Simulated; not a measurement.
# Al3GaO6: one candidate of a structure search, part 2 of 4

The task: take a trial cell of Al3GaO6 to zero force and stress, then test the end with a random kick.

DFT PBE, scalar-relativistic, plane waves, PAW.

## Step 4: Coarse relaxation

The input, input.yaml:

```yaml
crystal:
  lattice:
    - [3.38343957, 0.0, 0.0]
    - [0.0, 4.12501856, 0.0]
    - [0.0, 0.0, 8.58286257]
  atoms:
    - { symbol: Al, position: [0.96929997, 0.7198, 0.28619999] }
    - { symbol: Al, position: [0.0218, 0.55150002, 0.53799999] }
    - { symbol: Al, position: [0.52270001, 0.4066, 0.1274] }
    - { symbol: Ga, position: [0.51450002, 0.79089999, 0.93480003] }
    - { symbol: O, position: [0.53439999, 0.79930001, 0.40990001], spin: 1.0 }
    - { symbol: O, position: [0.39109999, 0.72439998, 0.07], spin: 1.0 }
    - { symbol: O, position: [0.51749998, 0.2209, 0.6013], spin: 1.0 }
    - { symbol: O, position: [0.0121, 0.75819999, 0.7507], spin: 1.0 }
    - { symbol: O, position: [0.4402, 0.2133, 0.92150003], spin: 1.0 }
    - { symbol: O, position: [0.0078, 0.1718, 0.2485], spin: 1.0 }
basis:
  ecutwfc: 420
kpoints:
  mp_grid: { grid: [6, 4, 2] }
hamiltonian:
  xc: pbe
scf:
  occupations: { method: gaussian, width: 0.1 }
  lower_state_search: "off"
output:
  forces: true
  stress: true
  eigenvalues: true
  populations: true
magnetization:
  spin_polarized: true
relax:
  adjacent_minimum: "off"
  f_tol: 0.04
  max_steps: 70
  cell: { stress_tol: 0.4 }
```

Command:

```console
dft run input.yaml --threads 1 --pin off --max-ram 2560MiB --backend cpu --events-out ev --progress --plain --runs-dir out
```

What it wrote:

```text
Warning: RAYON_NUM_THREADS=1 ignored (pool sized by the plan → 1); use --threads N
Engine: dft, x86_64-unknown-linux-gnu
Pseudopotentials: kind: paw
Pseudopotential: Al, paw, valence charge 3, recommended cutoff 420 eV (normal), Al.paw
Pseudopotential: Ga, paw, valence charge 13, recommended cutoff 420 eV (normal), Ga.paw
Pseudopotential: O, paw, valence charge 6, recommended cutoff 420 eV (normal), O.paw
Functional definition: PBE
  parameter kappa = 0.804
  parameter beta = 0.06672455060314922
  exchange = pbe_x(kappa = kappa, mu = beta*pi^2/3)
  correlation = pbe_c(beta = beta)
Crystal: 10 atoms, lattice volume = 119.789 Å³
Basis set: ecut = 420 eV, 2319 PW (Γ), exchange–correlation on 48×60×120 points (8 copies of the dense FFT grid, shifted against one another)
Bands: 42, of which v1, the nominal top of the filled ones, is band 29 counted from 1 (28 counted from 0)
Symmetry: 1 space group operations
Space group: P1 (ITA 1), of the structure as read, at distance tolerance 4.9e-5 Å
Magnetic group: BNS 1.1 (UNI 1), of the structure as read, at distance tolerance 4.9e-5 Å
k-points: 28 of 48 (time reversal used)
Non-local potential: Al, projectors of the file, l = 0: 2, l = 1: 2, l = 2: 1
Non-local potential: Ga, projectors of the file, l = 0: 2, l = 1: 2, l = 2: 3, l = 3: 1
Non-local potential: O, projectors of the file, l = 0: 2, l = 1: 2, l = 2: 1
PAW form: soft (Blöchl's): semilocal exchange-correlation on the pseudo side does not see the compensation charge
PAW one-centre angular grid: Al, 110 points (default); XC on 64 Gauss nodes
PAW one-centre angular grid: Ga, 590 points (default); XC on 64 Gauss nodes
PAW one-centre angular grid: O, 110 points (default); XC on 64 Gauss nodes
Initial density: superposition of atomic densities (chi_scale 0.1, normalization cell, long waves 13 % of neutral atoms (reshape's long-wave potential 1.13 eV rms, cloud 1.88 Å wide))
Starting moments: Σ|m| = 6 μB on 6 of 10 sites
Initial wavefunctions: pseudopotential atomic-orbital guess
Functional: x = pbe(κ = 0.804, μ = 0.2195149727645171), c = pbe(β = 0.06672455060314922)
SCF iter   1: F=—  HF=-8789.789671 eV  |F-HF|=—  |Δ(HF+E_count)|=         —  Δρ=1.16e-1 (↑5.55e-2 ↓1.16e-1)  dr2=4.11e1  dr2_m=3.30e0  M=2.041 μB ∫|m|=2.839 μB  β_m=0.30  ethr=3.10e-3  ⟨swp⟩=6.9  Hψ=11800  notcnv=0  defer=37
preconditioner: auto → Kerker (q_TF=auto, 2.418 Å⁻¹)  [metal: Δε(μ)=0.018 eV  Ē_g=16.068 eV  σ=0.100 eV  W_gap=0.10  n_scr=30 (ndim 8)  ℏωp=25.4 eV  f_vac=0.001  D(μ)=1.03/eV (n_scr^D=2)]
spin=Collinear: Kerker preconditioning applied to the charge; magnetization (m = ρ↑ − ρ↓) channel mixes plain (no charge-response kernel on spin).
SCF iter   2: F=—  HF=-8786.196804 eV  |F-HF|=—  |Δ(HF+E_count)|=    3.59e0  Δρ=6.65e-2 (↑4.18e-2 ↓6.65e-2)  dr2=1.15e1  dr2_m=1.69e0  M=1.124 μB ∫|m|=1.885 μB  β_m=0.30  ethr=3.10e-3  ⟨swp⟩=3.0  Hψ=4986  notcnv=0  defer=365
SCF iter   3: F=—  HF=-8785.216159 eV  |F-HF|=—  |Δ(HF+E_count)|=   9.81e-1  Δρ=4.50e-2 (↑2.88e-2 ↓4.50e-2)  dr2=6.61e0  dr2_m=9.55e-1  M=1.336 μB ∫|m|=1.931 μB  β_m=0.30  ethr=3.10e-3  ⟨swp⟩=2.2  Hψ=4474  notcnv=0  defer=358
SCF iter   4: F=—  HF=-8784.469589 eV  |F-HF|=—  |Δ(HF+E_count)|=   7.47e-1  Δρ=2.89e-2 (↑2.89e-2 ↓2.30e-2)  dr2=1.95e0  dr2_m=5.38e-1  M=1.187 μB ∫|m|=1.718 μB  β_m=0.30  ethr=3.10e-3  ⟨swp⟩=3.0  Hψ=4244  notcnv=0  defer=358
SCF iter   5: F=—  HF=-8784.275042 eV  |F-HF|=—  |Δ(HF+E_count)|=   1.95e-1  Δρ=1.94e-2 (↑1.94e-2 ↓1.65e-2)  dr2=8.91e-1  dr2_m=3.13e-1  M=1.102 μB ∫|m|=1.563 μB  β_m=0.30  ethr=3.10e-3  ⟨swp⟩=2.3  Hψ=3168  notcnv=0  defer=324
SCF iter   6: F=—  HF=-8784.212208 eV  |F-HF|=—  |Δ(HF+E_count)|=   6.28e-2  Δρ=1.49e-2 (↑1.39e-2 ↓1.49e-2)  dr2=2.18e-1  dr2_m=1.75e-1  M=1.124 μB ∫|m|=1.525 μB  β_m=0.30  ethr=1.54e-3  ⟨swp⟩=3.0  Hψ=3327  notcnv=0  defer=325
SCF iter   7: F=—  HF=-8784.232716 eV  |F-HF|=—  |Δ(HF+E_count)|=   2.05e-2  Δρ=1.21e-2 (↑1.04e-2 ↓1.21e-2)  dr2=2.48e-1  dr2_m=1.10e-1  M=1.078 μB ∫|m|=1.432 μB  β_m=0.30  ethr=3.76e-4  ⟨swp⟩=2.3  Hψ=3108  notcnv=0  defer=307
SCF iter   8: F=—  HF=-8784.228571 eV  |F-HF|=—  |Δ(HF+E_count)|=   4.14e-3  Δρ=8.91e-3 (↑7.03e-3 ↓8.91e-3)  dr2=6.06e-2  dr2_m=5.99e-2  M=1.082 μB ∫|m|=1.392 μB  β_m=0.30  ethr=3.76e-4  ⟨swp⟩=2.6  Hψ=3378  notcnv=0  defer=304
Mixer restart at iter 8: flushing history
spin-set hold released at iteration 8 (site moments contracting): the magnetisation degrees of freedom join the quasi-Newton model from the next iteration; the mixer history was flushed
SCF iter   9: F=—  HF=-8784.238839 eV  |F-HF|=—  |Δ(HF+E_count)|=   1.03e-2  Δρ=6.70e-3 (↑5.55e-3 ↓6.70e-3)  dr2=3.08e-2  dr2_m=3.70e-2  M=1.080 μB ∫|m|=1.366 μB  β_m=0.65  ethr=1.04e-4  ⟨swp⟩=1.1  Hψ=2097  notcnv=0  defer=298
SCF iter  10: F=—  HF=-8784.265624 eV  |F-HF|=—  |Δ(HF+E_count)|=   2.68e-2  Δρ=7.95e-3 (↑3.26e-3 ↓7.95e-3)  dr2=1.67e-1  dr2_m=1.29e-2  M=1.024 μB ∫|m|=1.243 μB  β_m=0.40  ethr=5.31e-5  ⟨swp⟩=2.0  Hψ=3840  notcnv=0  defer=298  recentre
SCF iter  11: F=—  HF=-8784.256175 eV  |F-HF|=—  |Δ(HF+E_count)|=   9.45e-3  Δρ=2.53e-3 (↑1.48e-3 ↓2.53e-3)  dr2=9.46e-3  dr2_m=3.64e-3  M=1.051 μB ∫|m|=1.270 μB  β_m=0.53  ethr=5.31e-5  ⟨swp⟩=2.0  Hψ=3395  notcnv=0  defer=306
SCF iter  12: F=—  HF=-8784.257599 eV  |F-HF|=—  |Δ(HF+E_count)|=   1.42e-3  Δρ=8.74e-4 (↑5.41e-4 ↓8.74e-4)  dr2=3.98e-3  dr2_m=2.13e-4  M=1.039 μB ∫|m|=1.242 μB  β_m=0.59  ethr=1.63e-5  ⟨swp⟩=2.3  Hψ=3497  notcnv=0  defer=306
SCF iter  13: F=—  HF=-8784.257647 eV  |F-HF|=—  |Δ(HF+E_count)|=   4.87e-5  Δρ=6.83e-4 (↑3.34e-4 ↓6.83e-4)  dr2=1.36e-3  dr2_m=1.61e-4  M=1.028 μB ∫|m|=1.231 μB  β_m=0.72  ethr=6.86e-6  ⟨swp⟩=1.2  Hψ=2086  notcnv=0  defer=306
SCF iter  14: F=—  HF=-8784.257829 eV  |F-HF|=—  |Δ(HF+E_count)|=   1.82e-4  Δρ=2.39e-4 (↑2.24e-4 ↓2.39e-4)  dr2=2.30e-4  dr2_m=3.13e-5  M=1.018 μB ∫|m|=1.228 μB  β_m=0.75  ethr=2.35e-6  ⟨swp⟩=2.1  Hψ=3309  notcnv=0  defer=306
SCF iter  15: F=—  HF=-8784.257914 eV  |F-HF|=—  |Δ(HF+E_count)|=   8.54e-5  Δρ=1.73e-4 (↑1.53e-4 ↓1.73e-4)  dr2=5.40e-5  dr2_m=1.75e-5  M=1.011 μB ∫|m|=1.227 μB  β_m=0.75  ethr=3.97e-7  ⟨swp⟩=2.0  Hψ=3630  notcnv=0  defer=306
SCF iter  16: F=—  HF=-8784.258028 eV  |F-HF|=—  |Δ(HF+E_count)|=   1.13e-4  Δρ=9.84e-5 (↑9.27e-5 ↓9.84e-5)  dr2=5.87e-6  dr2_m=8.73e-6  M=1.006 μB ∫|m|=1.230 μB  β_m=0.87  ethr=9.32e-8  ⟨swp⟩=2.0  Hψ=3679  notcnv=0  defer=306
SCF iter  17: F=—  HF=-8784.258072 eV  |F-HF|=—  |Δ(HF+E_count)|=   4.42e-5  Δρ=9.60e-5 (↑7.40e-5 ↓9.60e-5)  dr2=1.61e-5  dr2_m=5.76e-6  M=1.002 μB ∫|m|=1.233 μB  β_m=0.87  ethr=1.01e-8  ⟨swp⟩=2.5  Hψ=3717  notcnv=0  defer=306
SCF iter  18: F=—  HF=-8784.258104 eV  |F-HF|=—  |Δ(HF+E_count)|=   3.27e-5  Δρ=7.95e-5 (↑4.62e-5 ↓7.95e-5)  dr2=1.16e-5  dr2_m=3.21e-6  M=0.997 μB ∫|m|=1.237 μB  β_m=0.94  ethr=1.01e-8  ⟨swp⟩=2.5  Hψ=3722  notcnv=0  defer=306
SCF iter  19: F=—  HF=-8784.258129 eV  |F-HF|=—  |Δ(HF+E_count)|=   2.42e-5  Δρ=1.57e-4 (↑6.26e-5 ↓1.57e-4)  dr2=4.78e-5  dr2_m=6.02e-6  M=0.991 μB ∫|m|=1.240 μB  β_m=0.76  ethr=1.01e-8  ⟨swp⟩=2.5  Hψ=3713  notcnv=0  defer=306  recentre
SCF iter  20: F=—  HF=-8784.258136 eV  |F-HF|=—  |Δ(HF+E_count)|=   7.48e-6  Δρ=7.38e-5 (↑2.49e-5 ↓7.38e-5)  dr2=1.42e-5  dr2_m=1.40e-6  M=0.988 μB ∫|m|=1.246 μB  β_m=0.74  ethr=1.01e-8  ⟨swp⟩=2.6  Hψ=3699  notcnv=0  defer=306
SCF iter  21: F=—  HF=-8784.258140 eV  |F-HF|=—  |Δ(HF+E_count)|=   3.48e-6  Δρ=2.80e-5 (↑1.40e-5 ↓2.80e-5)  dr2=1.14e-6  dr2_m=2.86e-7  M=0.985 μB ∫|m|=1.248 μB  β_m=0.87  ethr=1.01e-8  ⟨swp⟩=2.1  Hψ=3619  notcnv=0  defer=306
SCF iter  22: F=—  HF=-8784.258140 eV  |F-HF|=—  |Δ(HF+E_count)|=   8.75e-7  Δρ=1.06e-5 (↑9.20e-6 ↓1.06e-5)  dr2=3.80e-7  dr2_m=4.50e-8  M=0.983 μB ∫|m|=1.250 μB  β_m=0.91  ethr=1.96e-9  ⟨swp⟩=2.1  Hψ=3695  notcnv=0  defer=306
SCF iter  23: F=—  HF=-8784.258141 eV  |F-HF|=—  |Δ(HF+E_count)|=   1.34e-7  Δρ=5.86e-6 (↑4.89e-6 ↓5.86e-6)  dr2=2.04e-7  dr2_m=7.75e-9  M=0.982 μB ∫|m|=1.250 μB  β_m=0.86  ethr=6.55e-10  ⟨swp⟩=2.0  Hψ=3619  notcnv=0  defer=306
iter 24 did not close the SCF: its close was put off for a magnetic moment that had not settled (scf_convergence_deferred on its scf_iter line)
SCF iter  24: F=-8784.258141 eV  HF=-8784.258141 eV  |F-HF|=5.22e-8  |Δ(HF+E_count)|=  7.17e-10  Δρ=4.57e-6 (↑2.46e-6 ↓4.57e-6)  dr2=7.13e-8  dr2_m=3.50e-9  M=0.982 μB ∫|m|=1.250 μB  β_m=0.87  ethr=1.72e-10  ⟨swp⟩=11.1  Hψ=12467  notcnv=0
iter 25 did not close the SCF: its close was put off until two iterations running show no level that it waits for move by more than its bar (scf_convergence_deferred on its scf_iter line)
SCF iter  25: F=-8784.258141 eV  HF=-8784.258141 eV  |F-HF|=5.32e-8  |Δ(HF+E_count)|=   1.50e-9  Δρ=3.12e-6 (↑1.63e-6 ↓3.12e-6)  dr2=6.06e-8  dr2_m=1.56e-9  M=0.982 μB ∫|m|=1.251 μB  β_m=0.81  ethr=1.23e-10  ⟨swp⟩=2.2  Hψ=7377  notcnv=0
SCF iter  26: F=-8784.258141 eV  HF=-8784.258141 eV  |F-HF|=1.12e-8  |Δ(HF+E_count)|=   2.22e-9  Δρ=1.33e-6 (↑1.23e-6 ↓1.33e-6)  dr2=1.38e-8  dr2_m=1.37e-10  M=0.982 μB ∫|m|=1.251 μB  ethr=1.04e-10  ⟨swp⟩=2.0  Hψ=6302  notcnv=0
SCF 1 converged in 26 iterations: F = -8784.258141 eV  dr2 = 1.38e-8
relax step   1: F+E_penalty+E_count = -8784.25814060 eV  Δ(F+E_penalty+E_count) = +0.000e0 eV  max|allowed force component| = 5.789e1 eV/Å  Δτ_max = 0.0000 Å  P = +35.318 GPa  Ω = 119.789 Å³  (26 SCF iters, dr2 threshold 1.00e-7 eV, accepted)
[... from here on, the SCF cycles and remarks between the steps are left out, and one step in 5 is shown ...]
relax step   2: F+E_penalty+E_count = -8797.70759817 eV  Δ(F+E_penalty+E_count) = -1.345e1 eV  max|allowed force component| = 1.917e1 eV/Å  Δτ_max = 0.1926 Å  P = +4.626 GPa  Ω = 118.999 Å³  energy of the carried Pulay correction = +3.658e-3 eV  (16 SCF iters, dr2 threshold 1.00e-6 eV, accepted)
relax step   5: F+E_penalty+E_count = -8808.52169212 eV  Δ(F+E_penalty+E_count) = -6.377e-1 eV  max|allowed force component| = 1.092e0 eV/Å  Δτ_max = 0.2000 Å  P = +2.395 GPa  Ω = 114.121 Å³  energy of the carried Pulay correction = +2.680e-2 eV  (10 SCF iters, dr2 threshold 1.00e-6 eV, accepted)
relax step  10: F+E_penalty+E_count = -8810.25326172 eV  Δ(F+E_penalty+E_count) = -1.517e-1 eV  max|allowed force component| = 2.909e-1 eV/Å  Δτ_max = 0.2000 Å  P = -0.645 GPa  Ω = 114.915 Å³  energy of the carried Pulay correction = +2.297e-2 eV  (10 SCF iters, dr2 threshold 1.00e-6 eV, accepted)
relax step  15: F+E_penalty+E_count = -8810.37263642 eV  Δ(F+E_penalty+E_count) = -4.397e-2 eV  max|allowed force component| = 4.587e-1 eV/Å  Δτ_max = 0.1953 Å  P = -0.639 GPa  Ω = 114.310 Å³  energy of the carried Pulay correction = +2.589e-2 eV  (10 SCF iters, dr2 threshold 1.00e-6 eV, accepted)
relax step  20: F+E_penalty+E_count = -8810.65167654 eV  Δ(F+E_penalty+E_count) = -5.791e-2 eV  max|allowed force component| = 3.407e-1 eV/Å  Δτ_max = 0.0959 Å  P = +0.487 GPa  Ω = 109.854 Å³  energy of the carried Pulay correction = +4.786e-2 eV  (9 SCF iters, dr2 threshold 1.00e-6 eV, accepted)
relax step  25: F+E_penalty+E_count = -8811.09513387 eV  Δ(F+E_penalty+E_count) = -5.595e-2 eV  max|allowed force component| = 5.588e-1 eV/Å  Δτ_max = 0.1258 Å  P = +1.655 GPa  Ω = 105.406 Å³  energy of the carried Pulay correction = +7.065e-2 eV  (9 SCF iters, dr2 threshold 1.00e-6 eV, accepted)
relax step  30: F+E_penalty+E_count = -8811.44073265 eV  Δ(F+E_penalty+E_count) = -4.164e-2 eV  max|allowed force component| = 1.405e-1 eV/Å  Δτ_max = 0.1215 Å  P = +1.500 GPa  Ω = 110.688 Å³  energy of the carried Pulay correction = -1.430e-2 eV  (9 SCF iters, dr2 threshold 1.00e-6 eV, accepted)
relax step  35: F+E_penalty+E_count = -8811.48763875 eV  Δ(F+E_penalty+E_count) = +5.450e-4 eV  max|allowed force component| = 4.121e-1 eV/Å  Δτ_max = 0.0686 Å  P = -0.263 GPa  Ω = 121.891 Å³  energy of the carried Pulay correction = -6.008e-2 eV  (8 SCF iters, dr2 threshold 1.00e-6 eV, accepted)
relax step  40: F+E_penalty+E_count = -8811.70270580 eV  Δ(F+E_penalty+E_count) = -2.057e-3 eV  max|allowed force component| = 2.357e-1 eV/Å  Δτ_max = 0.1993 Å  P = -1.068 GPa  Ω = 131.138 Å³  energy of the carried Pulay correction = -4.628e-2 eV  (10 SCF iters, dr2 threshold 1.00e-6 eV, accepted)
relax step  45: F+E_penalty+E_count = -8811.77606477 eV  Δ(F+E_penalty+E_count) = -5.541e-5 eV  max|allowed force component| = 2.466e-2 eV/Å  Δτ_max = 0.0240 Å  P = +0.082 GPa  Ω = 131.976 Å³  energy of the carried Pulay correction = -1.173e-3 eV  (8 SCF iters, dr2 threshold 8.82e-7 eV, accepted)
relax step  46: F+E_penalty+E_count = -8811.77745914 eV  Δ(F+E_penalty+E_count) = -1.394e-3 eV  max|allowed force component| = 2.471e-2 eV/Å  Δτ_max = 0.0000 Å  P = +0.087 GPa  Ω = 131.976 Å³  stress off target by 1.28e-1 GPa  SCF on the basis re-selected at this cell (its energy is not comparable with the rows above)  (4 SCF iters)
[... 1 line left out ...]
SCF converged after 4 iterations
Magnetization: 0.0000 μB (29.0000 up, 29.0000 down)
Absolute magnetization: 0.0000 μB (∫|ρ↑−ρ↓|, with the PAW one-centre terms)
Spin contamination: 0.0000 ħ² per cell (⟨S²⟩ above its minimum at these occupations)
Per-site moments (μB) at R_I (Å): [(-4.430261775872959e-10, 0.7161000249056779), (-1.968811921752266e-11, 0.7265779372755725), (-8.920981848609597e-10, 0.7410780271208441), (1.1010535861832992e-10, 0.7885665153789622), (-2.7744585211517795e-9, 0.740283109532024), (2.1615237022330076e-8, 0.7175444969441381), (-9.550227420890851e-9, 0.7265894110601527), (1.516946584359032e-8, 0.7265779372755725), (-7.98600553059258e-9, 0.7410780271208441), (-3.395800382753515e-9, 0.7161000249056779)]
Free energy (F): -8811.777459 eV
Harris-Foulkes:  -8811.777459 eV  (|F-HF|=2.16e-9)
Internal energy: -8811.777459 eV  (E = F + TS)
E sigma→0 (E₀):  -8811.777459 eV
Fermi energy:    5.335257 eV
--- Per-component energies (eV) ---
  E_band       = -230.125231
  E_kinetic    = 1255.109384
  E_local      = -5871.205024  (includes V_loc(G=0)·N_el)
  E_nonlocal   = 750.611204
  E_hartree    = 2502.842802
  E_xc         = -633.155090
  E_vxc        = -712.911224  (∫ρ·V_xc dr)
  E_paw        = -4353.003159  (= ΣΔE_a)
  E_vpaw       = -657.429764  (= ΣTr[D̂ρ^β])
  E_aug_tail   = 0.015059  (compensation charges beyond the density's cutoff)
  E_ewald      = -2462.992636
  E_smearing   = -0.000000  (= −TS)
  E_closure    = -0.000000  (closes the sum)
  Σ components = -8811.777459   (vs F -8811.777459, Δ=0.00e0)
--- Forces (eV/Å), atoms counted from 1 ---
  atom   1  Al    -0.00038531    -0.00687773     0.00168926
  atom   2  Al    -0.00075822    -0.00423699     0.00445612
  atom   3  Al    -0.00027887     0.01612890     0.00177518
  atom   4  Ga    -0.00145895    -0.01753924     0.00960673
  atom   5  O      0.00051338     0.01128177    -0.00302258
  atom   6  O     -0.00162790    -0.00153261     0.00429590
  atom   7  O      0.00025235     0.00533384    -0.00234005
  atom   8  O      0.00459789    -0.00060633    -0.02470145
  atom   9  O     -0.00125698     0.01000610     0.00667002
  atom  10  O      0.00038513    -0.01195914     0.00166994
  max |Σ_I F_I| component: 9.91e-5 eV/Å
--- Stress (GPa, compression-positive) ---
        0.124314       0.008212       0.010497
        0.008202       0.044534      -0.040927
        0.010466      -0.040930       0.092799
  P = ⅓ Tr σ = 0.0872 GPa (0.872 kbar)
--- Band table (eV; the first three rows and the last of 56) ---
[... 4 lines left out ...]
--- Relaxed structure (42 steps of the walk, 41 accepted, 4 SCFs on fresh bases) ---
  F+E_penalty+E_count = -8811.77745914 eV   max|allowed force component| = 2.471e-2 eV/Å   (the final SCF, on the basis selected at the relaxed cell)
  cell:  # Å, volume = 131.9763 Å³
    - [2.8378643075924033, -0.0069027203158744, 0.5108830698907911]
    - [-0.008415651832514023, 5.263692961420084, 0.11501821016057377]
    - [1.2959708862813721, 0.23931661797312792, 9.073857272908802]
  atoms:
    - { symbol: Al, position: [0.9436230711269982, 0.6948383821912648, 0.2883789293862093] }
    - { symbol: Al, position: [0.11346927211905272, 0.6320947911599245, 0.6185046037583679] }
    - { symbol: Al, position: [0.5991874319482954, 0.21127037839089519, 0.1327978125544101] }
    - { symbol: Ga, position: [0.43957578329650693, 1.1281388733148212, 0.7923330156728999] }
    - { symbol: O, position: [0.3208414390576096, 0.675794737686667, 0.41119349381643383] }
    - { symbol: O, position: [0.060083533535119804, 0.4357095647775653, 0.17199684299900123] }
    - { symbol: O, position: [0.5657522096935139, 0.4528254304532545, 0.6662067086518109] }
    - { symbol: O, position: [0.036936622763377336, 0.9355926700308884, 0.6949537814987309] }
    - { symbol: O, position: [0.8053150622358443, 0.20466237659933095, 0.9266351179303073] }
    - { symbol: O, position: [0.0466155342236821, -0.014227214604611666, 0.1852997437318298] }
--- Löwdin populations: 10 sites ---
  site symbol       q [e]    m [muB]
     0     Al      1.6314    -0.0000
     1     Al      1.6189    -0.0000
     2     Al      1.6467    -0.0000
     3     Ga     11.9081     0.0000
     4      O      6.8524    -0.0000
     5      O      6.8396     0.0000
     6      O      6.8084    -0.0000
     7      O      6.7453     0.0000
     8      O      6.7301    -0.0000
     9      O      6.8426    -0.0000
  spilling = 0.006491 (of n_electrons = 58.000000)
```

It took 8.2 min on 1 thread of AMD EPYC 9R45 (Zen 5), shared host; peak memory 0.54 GiB.

The steps of the relaxation:

| step | E - E(step 1) (eV/cell) | largest force component (eV/Å) | pressure (GPa) | volume (Å³) |
| --- | --- | --- | --- | --- |
| 1 | 0.0000 | 57.8920 | 35.32 | 119.79 |
| 2 | -13.4495 | 19.1725 | 4.63 | 119.00 |
| 3 | -20.0276 | 9.9185 | -2.61 | 115.81 |
| 4 | -23.6259 | 3.2397 | 3.62 | 110.99 |
| 5 | -24.2636 | 1.0917 | 2.39 | 114.12 |
| 6 | -24.5920 | 1.2469 | 1.94 | 115.59 |
| 7 | -25.0120 | 1.2485 | 0.02 | 116.37 |
| 8 | -25.4339 | 1.1520 | -1.06 | 115.46 |
| 9 | -25.8434 | 0.6642 | 0.00 | 113.08 |
| 10 | -25.9951 | 0.2909 | -0.65 | 114.92 |
| 11 | -26.0402 | 0.1852 | 0.61 | 115.26 |
| 12 | -26.0532 | 0.1626 | 0.74 | 115.02 |
| 13 | -26.0565 | 0.1435 | -0.98 | 115.74 |
| 14 | -26.0705 | 0.1567 | -0.67 | 115.23 |
| 15 | -26.1145 | 0.4587 | -0.64 | 114.31 |
| 16 | -26.1902 | 0.6021 | -1.28 | 113.40 |
| 17 | -26.2067 | 1.0920 | -0.46 | 111.81 |
| 18 | -26.2201 | 1.2422 | 4.40 | 108.58 |
| 19 | -26.3356 | 0.3647 | -0.26 | 111.05 |
| 20 | -26.3935 | 0.3407 | 0.49 | 109.85 |
| 21 | -26.5050 | 0.3672 | 0.89 | 108.37 |
| 22 | -26.5768 | 0.7271 | 2.46 | 106.49 |
| 23 | -26.5745 | 0.9399 | -3.06 | 109.29 |
| 24 | -26.7810 | 0.5689 | 0.18 | 106.54 |
| 25 | -26.8370 | 0.5588 | 1.65 | 105.41 |
| 26 | -26.9185 | 0.2494 | 0.07 | 106.36 |
| 27 | -26.9254 | 0.0804 | 0.32 | 106.89 |
| 28 | -26.9247 | 0.0274 | 0.01 | 107.42 |
| 29 | -27.1409 | 0.0312 | 2.13 | 107.42 |
| 30 | -27.1826 | 0.1405 | 1.50 | 110.69 |
| 31 | -27.2058 | 0.2501 | -1.12 | 115.72 |
| 32 | -27.2084 | 0.3515 | -0.34 | 119.42 |
| 33 | -27.2144 | 0.4285 | 0.80 | 119.21 |
| 34 | -27.2300 | 0.2925 | 0.12 | 121.25 |
| 35 | -27.2295 | 0.4121 | -0.26 | 121.89 |
| 36 | -27.2397 | 0.0406 | -0.12 | 121.97 |
| 37 | -27.2392 | 0.0125 | -0.01 | 122.19 |
| 38 | -27.4027 | 0.0112 | 1.85 | 122.19 |
| 39 | -27.4425 | 0.1404 | 0.74 | 126.51 |
| 40 | -27.4446 | 0.2357 | -1.07 | 131.14 |
| 41 | -27.4576 | 0.1210 | 0.57 | 130.84 |
| 42 | -27.4571 | 0.0440 | 0.01 | 131.57 |
| 43 | -27.4566 | 0.0277 | -0.03 | 131.67 |
| 44 | -27.5179 | 0.0286 | 0.19 | 131.67 |
| 45 | -27.5179 | 0.0247 | 0.08 | 131.98 |
| 46 | -27.5193 | 0.0247 | 0.09 | 131.98 |

Step 1 is the start. Steps 29, 38, 44, 46 each repeat the geometry before them on a plane-wave basis chosen anew, so the energy can jump there without any move. Step 18 was tried and not accepted. The walk judges its steps with a correction for the finite basis (Pulay term) that this column leaves out, so accepted steps can climb here and lower ones be refused.

|  | before | after | change |
| --- | --- | --- | --- |
| a (Å) | 3.383 | 2.883 | -14.8 % |
| b (Å) | 4.125 | 5.265 | +27.6 % |
| c (Å) | 8.583 | 9.169 | +6.8 % |
| α (°) | 90.00 | 87.28 | -3.0 % |
| β (°) | 90.00 | 71.68 | -20.4 % |
| volume (Å³/atom) | 11.98 | 13.20 | +10.2 % |
| shortest distance (Å) | 1.263 | 1.736 | +37.4 % |
| space group (0.01 Å) | P1 | Pm | changed |

By site:

```csv
atom,Löwdin electrons
Al1,1.63
Al2,1.62
Al3,1.65
Ga4,11.91
O5,6.85
O6,6.84
O7,6.81
O8,6.75
O9,6.73
O10,6.84
```

The Löwdin counts miss 0.38 of the 58 electrons, which the atomic orbitals do not span, so they are no charges.

[end of part 2 of 4]
